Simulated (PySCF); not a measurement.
**C3H5AlO2: core binding energies at several levels of theory**

How much do the core binding energies of C3H5AlO2 (`C1=C[O][AlH2-][O+]=C1`) depend on the level of theory, and what does each level cost?

Programs: PySCF 2.14.0, with density-fitted response routines of our own. Each step states its level of theory. These are calculated values for one molecule in the gas phase, unless marked as measured. Atoms count from 0, in the outputs and in this text.

### 1 The molecule as given

11 atoms, charge 0, multiplicity 1; geometry from: GFN2-xTB. The atoms were then displaced at random by about 0.01 Å, so the start is not that level's minimum.

Bonds of the start (Å): C0–C1 1.37, C1–O2 1.28, O2–Al3 1.78, Al3–O4 1.80, O4–C5 1.27, C5–C0 1.43, C0–H6 1.07, C1–H7 1.11, Al3–H8 1.53, Al3–H9 1.57, C5–H10 1.09.

### 2 Optimising the geometry at PBE0-D3(BJ)/def2-SVP

Job settings and geometry (Å):

```
{"job": {"xc": "PBE0", "basis": "def2-SVP", "d3": "d3bj", "grid": 1, "shake": 0.01, "kind": "geom"}, "charge": 0, "multiplicity": 1}
C      1.387190     0.390560     0.007040
C      1.032800    -0.919020     0.225040
O     -0.162890    -1.367550     0.231210
Al    -1.714470    -0.531120    -0.013430
O     -0.880770     1.046690    -0.255980
C      0.349440     1.343060    -0.227000
H      2.404960     0.727980     0.006310
H      1.862220    -1.630190     0.402260
H     -2.343760    -0.976130    -1.338620
H     -2.510280    -0.495600     1.338460
H      0.613670     2.385480    -0.390950
```

The run is started by

```console
> OMP_NUM_THREADS=1 python probes_run.py task.json out
```

One launch serves the whole session: the jobs run in the order shown.

What it wrote:

```text
step   0  E = -509.57690613  max force = 0.036535
step   1  E = -509.58277905  max force = 0.016302
step   2  E = -509.58381048  max force = 0.007299
step   3  E = -509.58360444  max force = 0.013667
step   4  E = -509.58425559  max force = 0.002058
step   5  E = -509.58429801  max force = 0.001010
step   6  E = -509.58432048  max force = 0.000556
step   7  E = -509.58436730  max force = 0.001121
step   8  E = -509.58437832  max force = 0.001345
step   9  E = -509.58438846  max force = 0.001128
step  10  E = -509.58439036  max force = 0.000499
step  11  E = -509.58438931  max force = 0.000191
optimisation converged
```

Run time: 54 s. Hardware: 1 thread of Arm Neoverse V2, shared host; peak memory 0.47 GiB.

Relaxation path: (the energy doesn't fall at every step)

```tsv
step	energy from step 0 (eV)	largest force component (eV/Å)
0	0.0000	1.8787
1	-0.1598	0.8383
2	-0.1879	0.3753
3	-0.1823	0.7028
4	-0.2000	0.1058
5	-0.2011	0.0519
6	-0.2018	0.0286
7	-0.2030	0.0576
8	-0.2033	0.0692
9	-0.2036	0.0580
10	-0.2037	0.0257
11	-0.2036	0.0098
```

Close pairs (by a distance rule), those that changed most:

```tsv
bond	before (Å)	after (Å)	change (Å)
O2–Al3	1.780	1.872	+0.092
Al3–O4	1.801	1.871	+0.070
Al3–H8	1.533	1.586	+0.053
C0–C5	1.428	1.397	-0.031
C0–C1	1.374	1.397	+0.023
Al3–H9	1.569	1.587	+0.018
C0–H6	1.072	1.089	+0.017
C5–H10	1.088	1.104	+0.016
```

The final coordinates are the input of the step that follows.

```tsv
at the end point	value
point group (found at 0.08 Å tolerance)	C2v
rotational constants (GHz, main isotopes)	4.685, 3.326, 2.006
dipole moment (D)	4.26
```

### 3 Core-electron binding energies: SCAN, X2C

Job settings and geometry (Å):

```
{"job": {"kind": "xps"}, "charge": 0, "multiplicity": 1}
C      1.368311     0.348178    -0.144772
C      1.021407    -0.991305     0.050976
O     -0.155162    -1.438654     0.185695
Al    -1.745121    -0.450407     0.189113
O     -0.855924     1.168692    -0.110059
C      0.392977     1.346310    -0.215664
H      2.418341     0.618653    -0.250712
H      1.828910    -1.743222     0.093767
H     -2.590786    -0.826834    -1.099346
H     -2.343487    -0.443444     1.659406
H      0.717679     2.388893    -0.378999
```

With the program's defaults for keys left out, this is: delta-SCF UKS SCAN, pcX-2 on the ionised atom, pcseg-1 elsewhere, spin-free X2C.

What it wrote:

```text
ground state, core basis on atom 0 (C), 144 functions
  cycle   1  E = -510.51262055  |g| = 8.10e-01
  cycle   2  E = -509.99727247  |g| = 1.78e+00
  cycle   3  E = -510.62363798  |g| = 2.68e-01
  cycle   4  E = -510.64065203  |g| = 8.48e-02
  cycle   5  E = -510.64229528  |g| = 1.92e-02
  cycle   6  E = -510.64238057  |g| = 7.87e-03
  cycle   7  E = -510.64239050  |g| = 5.01e-03
  cycle   8  E = -510.64239606  |g| = 1.38e-03
  cycle   9  E = -510.64239670  |g| = 1.71e-04
  E(ground) = -510.68696245 Eh
hole in C 1s of atom 0
  cycle   1  E = -499.37303893  |g| = 1.52e+00
  cycle   2  E = -497.37528478  |g| = 2.22e+00
  cycle   3  E = -499.70983645  |g| = 6.39e-01
  cycle   4  E = -499.84648778  |g| = 5.05e-01
  cycle   5  E = -499.94146293  |g| = 1.38e-01
  cycle   6  E = -499.94850024  |g| = 4.40e-02
  cycle   7  E = -499.94931388  |g| = 7.87e-03
  cycle   8  E = -499.94933633  |g| = 6.08e-03
  cycle   9  E = -499.94934999  |g| = 2.89e-03
  cycle  10  E = -499.94935482  |g| = 8.52e-04
  cycle  11  E = -499.94935486  |g| = 5.09e-04
  cycle  12  E = -499.94935639  |g| = 1.54e-04
  E(ion) = -499.99353856 Eh   <S^2> = 0.7707   hole on atom = 1.000   binding energy = 290.983 eV
ground state, core basis on atom 1 (C), 144 functions
  cycle   1  E = -510.64424921  |g| = 5.79e-02
  cycle   2  E = -510.64413255  |g| = 2.74e-02
  cycle   3  E = -510.64396860  |g| = 3.84e-02
  cycle   4  E = -510.64430540  |g| = 8.81e-03
  cycle   5  E = -510.64432480  |g| = 9.73e-04
  cycle   6  E = -510.64432418  |g| = 7.80e-04
  cycle   7  E = -510.64432434  |g| = 5.64e-05
  E(ground) = -510.68812584 Eh
hole in C 1s of atom 1
  cycle   1  E = -499.27838844  |g| = 1.50e+00
  cycle   2  E = -497.06168921  |g| = 2.41e+00
  cycle   3  E = -499.69719356  |g| = 4.93e-01
  cycle   4  E = -499.07802810  |g| = 7.94e-01
  cycle   5  E = -499.81682807  |g| = 2.15e-01
  cycle   6  E = -499.82618987  |g| = 2.15e-01
  cycle   7  E = -499.83261053  |g| = 1.96e-01
  cycle   8  E = -499.80702842  |g| = 1.97e-01
  cycle   9  E = -499.85179692  |g| = 5.87e-02
  cycle  10  E = -499.74309846  |g| = 2.77e-01
  cycle  11  E = -499.85340456  |g| = 3.88e-02
  cycle  12  E = -499.77024192  |g| = 2.53e-01
  cycle  13  E = -499.85474415  |g| = 3.75e-02
  cycle  14  E = -499.85489406  |g| = 3.12e-02
  cycle  15  E = -499.81730615  |g| = 1.80e-01
  cycle  16  E = -499.85381232  |g| = 5.16e-02
  cycle  17  E = -499.85574217  |g| = 2.68e-02
  cycle  18  E = -499.85611752  |g| = 1.65e-02
  cycle  19  E = -499.85629680  |g| = 8.19e-03
  cycle  20  E = -499.85632810  |g| = 4.88e-03
  cycle  21  E = -499.85634221  |g| = 3.13e-03
  cycle  22  E = -499.85634958  |g| = 1.77e-03
  cycle  23  E = -499.85635157  |g| = 1.18e-03
  cycle  24  E = -499.85635311  |g| = 1.01e-04
  E(ion) = -499.89885447 Eh   <S^2> = 1.1825   hole on atom = 1.000   binding energy = 293.591 eV
ground state, core basis on atom 2 (O), 144 functions
  cycle   1  E = -510.66963019  |g| = 1.07e-01
  cycle   2  E = -510.66561960  |g| = 1.48e-01
  cycle   3  E = -510.66923531  |g| = 7.00e-02
  cycle   4  E = -510.67023202  |g| = 1.82e-02
  cycle   5  E = -510.67031217  |g| = 3.76e-03
  cycle   6  E = -510.67031593  |g| = 7.99e-04
  cycle   7  E = -510.67031654  |g| = 2.73e-04
  E(ground) = -510.71156396 Eh
hole in O 1s of atom 2
  cycle   1  E = -490.02851285  |g| = 2.23e+00
  cycle   2  E = -489.22518483  |g| = 2.35e+00
  cycle   3  E = -490.61479307  |g| = 6.83e-01
  cycle   4  E = -490.58597306  |g| = 7.09e-01
  cycle   5  E = -490.86409776  |g| = 1.31e-01
  cycle   6  E = -490.86478480  |g| = 1.23e-01
  cycle   7  E = -490.87138477  |g| = 1.75e-02
  cycle   8  E = -490.87151944  |g| = 6.25e-03
  cycle   9  E = -490.87155113  |g| = 2.38e-03
  cycle  10  E = -490.87156266  |g| = 1.81e-03
  cycle  11  E = -490.87157368  |g| = 1.42e-03
  cycle  12  E = -490.87159351  |g| = 8.96e-04
  cycle  13  E = -490.87159959  |g| = 4.11e-04
  E(ion) = -490.91344687 Eh   <S^2> = 0.7735   hole on atom = 1.000   binding energy = 538.734 eV
ground state, core basis on atom 3 (Al), 155 functions
  cycle   1  E = -510.71164592  |g| = 2.61e-01
  cycle   2  E = -510.70381663  |g| = 2.21e-01
  cycle   3  E = -510.70294826  |g| = 2.18e-01
  cycle   4  E = -510.71328359  |g| = 3.64e-02
  cycle   5  E = -510.71355508  |g| = 1.66e-02
  cycle   6  E = -510.71362371  |g| = 2.77e-03
  cycle   7  E = -510.71362432  |g| = 1.60e-03
  cycle   8  E = -510.71362250  |g| = 3.61e-04
  E(ground) = -510.72104716 Eh
hole in Al 1s of atom 3
  cycle   1  E = -452.13618621  |g| = 3.97e+00
  cycle   2  E = -452.57071745  |g| = 1.86e+00
  cycle   3  E = -453.02819762  |g| = 4.35e-01
  cycle   4  E = -453.10453389  |g| = 2.22e-01
  cycle   5  E = -453.12654896  |g| = 1.21e-01
  cycle   6  E = -453.13206528  |g| = 2.78e-02
  cycle   7  E = -453.13232605  |g| = 9.60e-03
  cycle   8  E = -453.13237208  |g| = 2.49e-03
  cycle   9  E = -453.13237195  |g| = 2.72e-03
  cycle  10  E = -453.13237486  |g| = 2.11e-04
  E(ion) = -453.14149106 Eh   <S^2> = 0.7518   hole on atom = 1.000   binding energy = 1566.820 eV
hole in Al 2p of atom 3
  cycle   1  E = -507.47598812  |g| = 1.08e+00
  cycle   2  E = -507.54245437  |g| = 8.17e-01
  cycle   3  E = -507.73302034  |g| = 1.67e-01
  cycle   4  E = -507.74249673  |g| = 1.14e-01
  cycle   5  E = -507.74722244  |g| = 5.59e-02
  cycle   6  E = -507.74838451  |g| = 9.47e-03
  cycle   7  E = -507.74842664  |g| = 2.88e-03
  cycle   8  E = -507.74843137  |g| = 4.55e-04
  E(ion) = -507.76144659 Eh   <S^2> = 0.7513   hole on atom = 1.004   binding energy = 80.535 eV
  2p3/2 = 80.208 eV   2p1/2 = 80.691 eV
```

It took 33 s on 1 thread of Arm Neoverse V2, shared host; peak memory 0.5 GiB.

The holes in one table. −ε is the ground-state orbital energy:

```tsv
hole	stands for	environment	ΔSCF (eV; 2p as the shell's mean)	−ε (eV)	⟨S²⟩
C1s on C0	C0	β carbon of an enol-ether or enamine type C=C	290.98	274.3	0.771
C1s on C1	C1, C5	alkene carbon bearing oxygen	293.59 (doubtful)	276.9	1.183
O1s on O2	O2, O4	oxygen bonded to C, Al, in a 6-membered ring	538.73	517.7	0.774
Al1s on Al3	Al3	aluminium bonded to 2 O, 2 H, in a 6-membered ring	1566.82	1517.9	0.752
Al2p on Al3	Al3	aluminium bonded to 2 O, 2 H, in a 6-membered ring	80.37	70.4	0.751
```

Each hole run stands for the others of its class of like atoms.

Doubtful: the ion did not converge, its hole moved, or its ⟨S²⟩ is well above 0.75.

With the spin-orbit splitting: Al3 2p3/2 80.21, 2p1/2 80.69 eV. The table gives each 2p level as the mean over the whole 2p shell (two parts 2p3/2, one part 2p1/2), which differs a little from the single hole in the log.

### 4 Core holes by ΔSCF: B3LYP, X2C

Settings changed since step 3:

```diff
@@ -1,2 +1,2 @@
-{"job": {"kind": "xps"}, "charge": 0, "multiplicity": 1}
+{"job": {"kind": "xps", "xc": "B3LYP"}, "charge": 0, "multiplicity": 1}
 C      1.368311     0.348178    -0.144772
```

With the program's defaults for keys left out, this is: delta-SCF UKS B3LYP, pcX-2 on the ionised atom, pcseg-1 elsewhere, spin-free X2C.

What it wrote:

```text
ground state, core basis on atom 0 (C), 144 functions
  cycle   1  E = -510.64848783  |g| = 8.85e-01
  cycle   2  E = -510.17811036  |g| = 1.79e+00
  cycle   3  E = -510.79071845  |g| = 2.00e-01
  cycle   4  E = -510.79975525  |g| = 7.26e-02
  cycle   5  E = -510.80095754  |g| = 1.21e-02
  cycle   6  E = -510.80099275  |g| = 3.30e-03
  cycle   7  E = -510.80099658  |g| = 7.37e-04
  cycle   8  E = -510.80099673  |g| = 5.17e-04
  cycle   9  E = -510.80099563  |g| = 8.57e-05
  E(ground) = -510.80104554 Eh
hole in C 1s of atom 0
  cycle   1  E = -499.53636959  |g| = 1.52e+00
  cycle   2  E = -498.54110052  |g| = 2.05e+00
  cycle   3  E = -499.95081975  |g| = 6.13e-01
  cycle   4  E = -500.03287403  |g| = 4.37e-01
  cycle   5  E = -500.10419058  |g| = 4.19e-02
  cycle   6  E = -500.10490060  |g| = 4.66e-03
  cycle   7  E = -500.10491269  |g| = 2.86e-03
  cycle   8  E = -500.10491717  |g| = 8.82e-04
  cycle   9  E = -500.10491756  |g| = 9.25e-04
  cycle  10  E = -500.10491796  |g| = 1.59e-04
  E(ion) = -500.10491238 Eh   <S^2> = 0.7608   hole on atom = 1.000   binding energy = 291.057 eV
ground state, core basis on atom 1 (C), 144 functions
  cycle   1  E = -510.80263530  |g| = 4.70e-02
  cycle   2  E = -510.80246346  |g| = 3.61e-02
  cycle   3  E = -510.80266532  |g| = 2.02e-02
  cycle   4  E = -510.80275658  |g| = 6.08e-03
  cycle   5  E = -510.80276549  |g| = 8.63e-04
  cycle   6  E = -510.80276592  |g| = 2.12e-04
  E(ground) = -510.80275598 Eh
hole in C 1s of atom 1
  cycle   1  E = -499.44032169  |g| = 1.51e+00
  cycle   2  E = -497.55689955  |g| = 2.26e+00
  cycle   3  E = -499.86462057  |g| = 4.72e-01
  cycle   4  E = -499.95496257  |g| = 3.36e-01
  cycle   5  E = -499.98662101  |g| = 2.17e-01
  cycle   6  E = -500.00376608  |g| = 8.20e-02
  cycle   7  E = -500.00618438  |g| = 3.52e-02
  cycle   8  E = -500.00675138  |g| = 6.60e-03
  cycle   9  E = -500.00684498  |g| = 4.91e-03
  cycle  10  E = -500.00693310  |g| = 3.72e-03
  cycle  11  E = -500.00708156  |g| = 3.19e-03
  cycle  12  E = -500.00724169  |g| = 3.30e-03
  cycle  13  E = -500.00761143  |g| = 5.56e-03
  cycle  14  E = -500.00763663  |g| = 2.49e-03
  cycle  15  E = -500.00768395  |g| = 1.04e-03
  cycle  16  E = -500.00763157  |g| = 5.18e-03
  cycle  17  E = -500.00768533  |g| = 9.42e-04
  cycle  18  E = -500.00767079  |g| = 2.29e-03
  cycle  19  E = -500.00767821  |g| = 1.69e-03
  cycle  20  E = -500.00768744  |g| = 7.69e-04
  cycle  21  E = -500.00768863  |g| = 1.09e-04
  E(ion) = -500.00757716 Eh   <S^2> = 0.9689   hole on atom = 1.000   binding energy = 293.752 eV
ground state, core basis on atom 2 (O), 144 functions
  cycle   1  E = -510.82751823  |g| = 7.33e-02
  cycle   2  E = -510.82665673  |g| = 7.87e-02
  cycle   3  E = -510.82748386  |g| = 4.01e-02
  cycle   4  E = -510.82777215  |g| = 5.05e-03
  cycle   5  E = -510.82777875  |g| = 1.08e-03
  cycle   6  E = -510.82777935  |g| = 4.14e-04
  E(ground) = -510.82740181 Eh
hole in O 1s of atom 2
  cycle   1  E = -490.19973490  |g| = 2.24e+00
  cycle   2  E = -489.59186204  |g| = 2.29e+00
  cycle   3  E = -490.89292857  |g| = 5.40e-01
  cycle   4  E = -490.89178702  |g| = 5.24e-01
  cycle   5  E = -491.03759762  |g| = 6.34e-02
  cycle   6  E = -491.03840363  |g| = 4.59e-02
  cycle   7  E = -491.03925832  |g| = 1.11e-02
  cycle   8  E = -491.03930963  |g| = 2.36e-03
  cycle   9  E = -491.03931385  |g| = 8.23e-04
  cycle  10  E = -491.03931447  |g| = 4.67e-04
  E(ion) = -491.03872989 Eh   <S^2> = 0.7580   hole on atom = 1.000   binding energy = 538.477 eV
ground state, core basis on atom 3 (Al), 155 functions
  cycle   1  E = -510.84500244  |g| = 1.51e-01
  cycle   2  E = -510.84332147  |g| = 1.18e-01
  cycle   3  E = -510.84412447  |g| = 9.24e-02
  cycle   4  E = -510.84580197  |g| = 1.35e-02
  cycle   5  E = -510.84583328  |g| = 4.12e-03
  cycle   6  E = -510.84583917  |g| = 6.49e-04
  cycle   7  E = -510.84583831  |g| = 2.65e-04
  E(ground) = -510.84588062 Eh
hole in Al 1s of atom 3
  cycle   1  E = -452.29753966  |g| = 4.02e+00
  cycle   2  E = -452.82000877  |g| = 1.80e+00
  cycle   3  E = -453.24876571  |g| = 3.53e-01
  cycle   4  E = -453.29572866  |g| = 1.40e-01
  cycle   5  E = -453.30644950  |g| = 3.37e-02
  cycle   6  E = -453.30687646  |g| = 1.47e-02
  cycle   7  E = -453.30695321  |g| = 3.36e-03
  cycle   8  E = -453.30695839  |g| = 3.59e-04
  E(ion) = -453.30697951 Eh   <S^2> = 0.7517   hole on atom = 1.000   binding energy = 1565.713 eV
hole in Al 2p of atom 3
  cycle   1  E = -507.62239884  |g| = 1.09e+00
  cycle   2  E = -507.73334033  |g| = 7.58e-01
  cycle   3  E = -507.88870456  |g| = 1.05e-01
  cycle   4  E = -507.89264786  |g| = 6.66e-02
  cycle   5  E = -507.89435516  |g| = 3.14e-02
  cycle   6  E = -507.89472024  |g| = 4.25e-03
  cycle   7  E = -507.89472895  |g| = 5.89e-04
  cycle   8  E = -507.89472889  |g| = 2.40e-04
  E(ion) = -507.89474807 Eh   <S^2> = 0.7520   hole on atom = 1.004   binding energy = 80.304 eV
  2p3/2 = 80.244 eV   2p1/2 = 80.682 eV
```

Run time: 38 s. Hardware: 1 thread of Arm Neoverse V2, shared host; peak memory 0.64 GiB.

Binding energies by hole, beside the orbital energy of the ground state; the difference holds orbital relaxation and, for a density functional, its self-interaction error:

```tsv
hole	stands for	environment	ΔSCF (eV; 2p as the shell's mean)	−ε (eV)	⟨S²⟩
C1s on C0	C0	β carbon of an enol-ether or enamine type C=C	291.06	277.6	0.761
C1s on C1	C1, C5	alkene carbon bearing oxygen	293.75 (doubtful)	280.3	0.969
O1s on O2	O2, O4	oxygen bonded to C, Al, in a 6-membered ring	538.48	521.9	0.758
Al1s on Al3	Al3	aluminium bonded to 2 O, 2 H, in a 6-membered ring	1565.71	1527.0	0.752
Al2p on Al3	Al3	aluminium bonded to 2 O, 2 H, in a 6-membered ring	80.39	72.5	0.752
```

Each hole run stands for the others of its class of like atoms.

Doubtful: the ion did not converge, its hole moved, or its ⟨S²⟩ is well above 0.75.

With the spin-orbit splitting: Al3 2p3/2 80.24, 2p1/2 80.68 eV. The table gives each 2p level as the mean over the whole 2p shell (two parts 2p3/2, one part 2p1/2), which differs a little from the single hole in the log.

(Continued in part 2 of 4.)
